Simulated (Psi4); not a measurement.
# triplet BiH2Cl: levels of theory compared

We compute a comparison of 3 runs (U-r2SCAN/def2-TZVP, U-revPBE/def2-TZVP, UM06-L/def2-TZVP) of triplet BiH2Cl. 

The calculation is run with Psi4 1.11.

### Step 1. The system as given

BiH2Cl has 4 atoms, charge 0, and is taken as a triplet. SMILES of the parent species: `[H][Bi]([H])[Cl]`. Geometry: a GFN2-xTB relaxation, a rough one for these elements and not checked as a minimum. That shape belongs to the parent species and isn't relaxed for this state.

Bond lengths: Bi1–Cl4 2.502 Å, Bi1–H2 1.771 Å, Bi1–H3 1.770 Å. Angles: H2–Bi1–Cl4 91.9°, H3–Bi1–Cl4 92.0°, H2–Bi1–H3 87.7°.

### Step 2. Energy and gradient at U-r2SCAN/def2-TZVP (core potential) (run 1)

The input, job.dat:

```
memory 1600 mb

molecule {
  0 3
  Bi
  H 1 R2
  H 1 R3 2 A3
  Cl 1 R4 3 A4 2 D4

  R2 = 1.770895
  R3 = 1.770043
  A3 = 87.71712
  R4 = 2.502265
  A4 = 91.98983
  D4 = -91.83605
  units angstrom
  symmetry c1
}

set {
  basis                def2-TZVP
  reference            uks
  puream               true
  e_convergence        1e-09
  d_convergence        1e-08
  scf_type             pk
  dft_radial_points    99
  dft_spherical_points 590
  maxiter              200
}

e_tot, wfn = gradient("r2scan", return_wfn=True)
```

On the command line:

```
$ psi4 job.dat job.out -n 1
```

job.out:

```text
[...]
    !!!  WARNING: ECP capability is in beta. Please check occupations closely.  !!!
[...]
  Running in c1 symmetry.
[...]
  Nuclear repulsion =  102.430683843856059
[...]
  Multiplicity = 3
[...]
  Nalpha       = 22
  Nbeta        = 20
[...]
    Number of basis functions: 99
[...]
   @UKS iter   1:  -675.51031754225414   -1.02920e+00   9.45760e-03 ADIIS/DIIS
[...]
   @UKS iter  17:  -675.99446543748911   -3.44471e-11   7.33589e-09 DIIS
[...]
   @S^2 Observed:                2.005260896E+00
[...]
  @UKS Final Energy:  -675.99446543748911
   => Energetics <=
    Nuclear Repulsion Energy =            102.4306838438560590
    One-Electron Energy =               -1214.0333223290463138
    Two-Electron Energy =                 481.7936579799766150
    DFT Exchange-Correlation Energy =     -46.1854849322754575
    Empirical Dispersion Energy =           0.0000000000000000
    VV10 Nonlocal Energy =                  0.0000000000000000
    Total Energy =                       -675.9944654374891115
[...]
  -Total Gradient:
     Atom            X                  Y                   Z
    ------   -----------------  -----------------  -----------------
       1        0.051259299477    -0.009453508572    -0.009940556343
       2        0.001238962222     0.011303612544    -0.003620748615
       3        0.001278149628    -0.004268312895     0.011150750645
       4       -0.053587731466     0.002748787852     0.002759750181
[...]
```

Run time: 60 s. Hardware: 1 thread of Intel Xeon at 2.60GHz (Ice Lake), shared host; peak memory 0.73 GiB.

### Step 3. A single-point energy at U-revPBE/def2-TZVP (core potential) (run 2)

The input, biclh2.xyz:

```xyz
4
BiClH2
Bi     0.073780     0.140840     0.857770
H      1.514100     0.135430    -0.172530
H     -0.588940     1.398780    -0.196480
Cl    -0.998940    -1.675050    -0.488760
```

The input, biclh2.py:

```python
import psi4

psi4.set_memory(1600000000)
psi4.set_num_threads(1)
psi4.core.set_output_file('psi4.out', False)

with open('biclh2.xyz') as f:
    atoms = ''.join(f.readlines()[2:])
molecule = psi4.geometry('0 3\n' + atoms + 'symmetry c1\nno_reorient\nno_com')

psi4.set_options({
    'basis': 'def2-TZVP',
    'reference': 'uks',
    'puream': True,
    'e_convergence': 1e-09,
    'd_convergence': 1e-08,
    'scf_type': 'pk',
    'dft_radial_points': 99,
    'dft_spherical_points': 590,
    'maxiter': 200,
})

E, wfn = psi4.energy('revpbe', return_wfn=True)
psi4.oeprop(wfn, 'QUADRUPOLE', 'DIPOLE', 'WIBERG_LOWDIN_INDICES')
print('E =', round(E, 9))
for k, v in sorted(psi4.core.scalar_variables().items()):
    print(f'{k:45s} {v:18.10f}')
```

On the command line:

```
$ python biclh2.py
```

psi4.out:

```text
[...]
  Running in c1 symmetry.
[...]
  Nuclear repulsion =  102.430698248271369
[...]
  Multiplicity = 3
[...]
  Nalpha       = 22
  Nbeta        = 20
[...]
    Number of basis functions: 99
[...]
   @UKS iter   1:  -675.39158343130350   -9.84460e-01   9.73067e-03 ADIIS/DIIS
[...]
   @UKS iter  17:  -675.92436837968160   -3.18323e-12   6.96850e-09 DIIS
[...]
   @S^2 Observed:                2.002219158E+00
[...]
  @UKS Final Energy:  -675.92436837968160
   => Energetics <=
    Nuclear Repulsion Energy =            102.4306982482713693
    One-Electron Energy =               -1213.9569285351276449
    Two-Electron Energy =                 481.7037674499330251
    DFT Exchange-Correlation Energy =     -46.1019055427581961
    Empirical Dispersion Energy =           0.0000000000000000
    VV10 Nonlocal Energy =                  0.0000000000000000
    Total Energy =                       -675.9243683796815958
[...]
 Multipole Moments:
 ------------------------------------------------------------------------------------
     Multipole            Electronic (a.u.)      Nuclear  (a.u.)        Total (a.u.)
 ------------------------------------------------------------------------------------
 L = 1.  Multiply by 2.5417464519 to convert [e a0] to [Debye]
 Dipole X            :         27.2982448          -27.1362404            0.1620044
 Dipole Y            :         45.0711227          -44.7908933            0.2802293
 Dipole Z            :        -20.4297133           20.8829477            0.4532343
 Magnitude           :                                                    0.5569518
 L = 2.  Multiply by 1.3450342976 to convert [e a0^2] to [Debye ang]
 Quadrupole XX       :       -103.7341049           70.4518541          -33.2822508
 Quadrupole XY       :       -102.2729475          100.2252187           -2.0477288
[...]
```

Standard output:

```text
E = -675.92436838
CURRENT ENERGY                                   -675.9243683797
CURRENT REFERENCE ENERGY                         -675.9243683797
DD SOLVATION ENERGY                                 0.0000000000
DFT FUNCTIONAL TOTAL ENERGY                      -675.9243683797
DFT TOTAL ENERGY                                 -675.9243683797
DFT VV10 ENERGY                                     0.0000000000
DFT XC ENERGY                                     -46.1019055428
GRID ELECTRONS ALPHA                               22.0000000559
GRID ELECTRONS BETA                                20.0000001030
GRID ELECTRONS TOTAL                               42.0000001589
NUCLEAR REPULSION ENERGY                          102.4306982483
ONE-ELECTRON ENERGY                             -1213.9569285351
PCM POLARIZATION ENERGY                             0.0000000000
PE ENERGY                                           0.0000000000
SCF ITERATION ENERGY                             -675.9243683797
SCF ITERATIONS                                     17.0000000000
SCF TOTAL ENERGY                                 -675.9243683797
TWO-ELECTRON ENERGY                               481.7037674499
XC GRID RADIAL POINTS                              99.0000000000
XC GRID SPHERICAL POINTS                          590.0000000000
XC GRID TOTAL POINTS                           220824.0000000000
```

Run time: 22 s. Hardware: 1 thread of Intel Xeon at 2.60GHz (Ice Lake), shared host; peak memory 0.67 GiB.

### Step 4. The energy at UM06-L/def2-TZVP (core potential) (run 3)

The input, calc.dat:

```
memory 1.6 GB

molecule {
  0 3
  Bi
  H 1 1.770895
  H 1 1.770043 2 87.71712
  Cl 1 2.502265 3 91.98983 2 -91.83605
  symmetry c1
  no_reorient
  no_com
}

set basis def2-TZVP
set reference uks
set puream true
set e_convergence 1e-09
set d_convergence 1e-08
set scf_type pk
set dft_radial_points 99
set dft_spherical_points 590
set maxiter 200

E = energy("m06-l")
```

On the command line:

```
$ psi4 -i calc.dat -o calc.out -n 1
```

calc.out:

```text
[...]
    !!!  WARNING: ECP capability is in beta. Please check occupations closely.  !!!
[...]
  Running in c1 symmetry.
[...]
  Nuclear repulsion =  102.430683843856059
[...]
  Multiplicity = 3
[...]
  Nalpha       = 22
  Nbeta        = 20
[...]
    Number of basis functions: 99
[...]
   @UKS iter   1:  -675.59412676693535   -1.06636e+00   9.21463e-03 ADIIS/DIIS
[...]
   @UKS iter  16:  -676.03753570662980   -2.84217e-12   9.73139e-09 DIIS
[...]
   @S^2 Observed:                2.003611933E+00
[...]
  @UKS Final Energy:  -676.03753570662980
   => Energetics <=
    Nuclear Repulsion Energy =            102.4306838438560590
    One-Electron Energy =               -1214.0658650021555331
    Two-Electron Energy =                 481.8695761430819289
    DFT Exchange-Correlation Energy =     -46.2719306914123365
    Empirical Dispersion Energy =           0.0000000000000000
    VV10 Nonlocal Energy =                  0.0000000000000000
    Total Energy =                       -676.0375357066297966
[...]
 Multipole Moments:
 ------------------------------------------------------------------------------------
     Multipole            Electronic (a.u.)      Nuclear  (a.u.)        Total (a.u.)
 ------------------------------------------------------------------------------------
 L = 1.  Multiply by 2.5417464519 to convert [e a0] to [Debye]
 Dipole X            :        -52.7391959           52.0927950           -0.6464008
 Dipole Y            :         -1.1763749            1.0242298           -0.1521451
 Dipole Z            :         -1.3001007            1.1402118           -0.1598889
 Magnitude           :                                                    0.6830422
[...]
```

It took 43 s on 1 thread of Intel Xeon at 2.60GHz (Ice Lake), shared host; peak memory 0.74 GiB.

### Step 5. All runs side by side

```tsv
run	level	task	energy (Eh)	dipole moment (D)	HOMO energy (eV)	⟨S²⟩	wall time
1	U-r2SCAN/def2-TZVP (core potential)	gradient	-675.994465	1.60	-3.41	2.005	60 s
2	U-revPBE/def2-TZVP (core potential)	energy	-675.924368	1.42	-3.14	2.002	22 s
3	UM06-L/def2-TZVP (core potential)	energy	-676.037536	1.74	-2.96	2.004	43 s
```

### Step 6. Summary of results

| quantity | value |
| --- | --- |
| run 3: total energy | -676.03754 Eh |
| run 3: dipole moment | 1.74 D |
| run 3: HOMO energy (highest over α and β) | -2.96 eV |
| run 3: ⟨S²⟩ | 2.004 |

What this shows: The dipole moment (its size) runs from 1.42 D (U-revPBE/def2-TZVP) to 1.74 D (UM06-L/def2-TZVP). Totals of different functionals can't be ranked against each other. All runs together took 2.1 min, the longest 60 s.
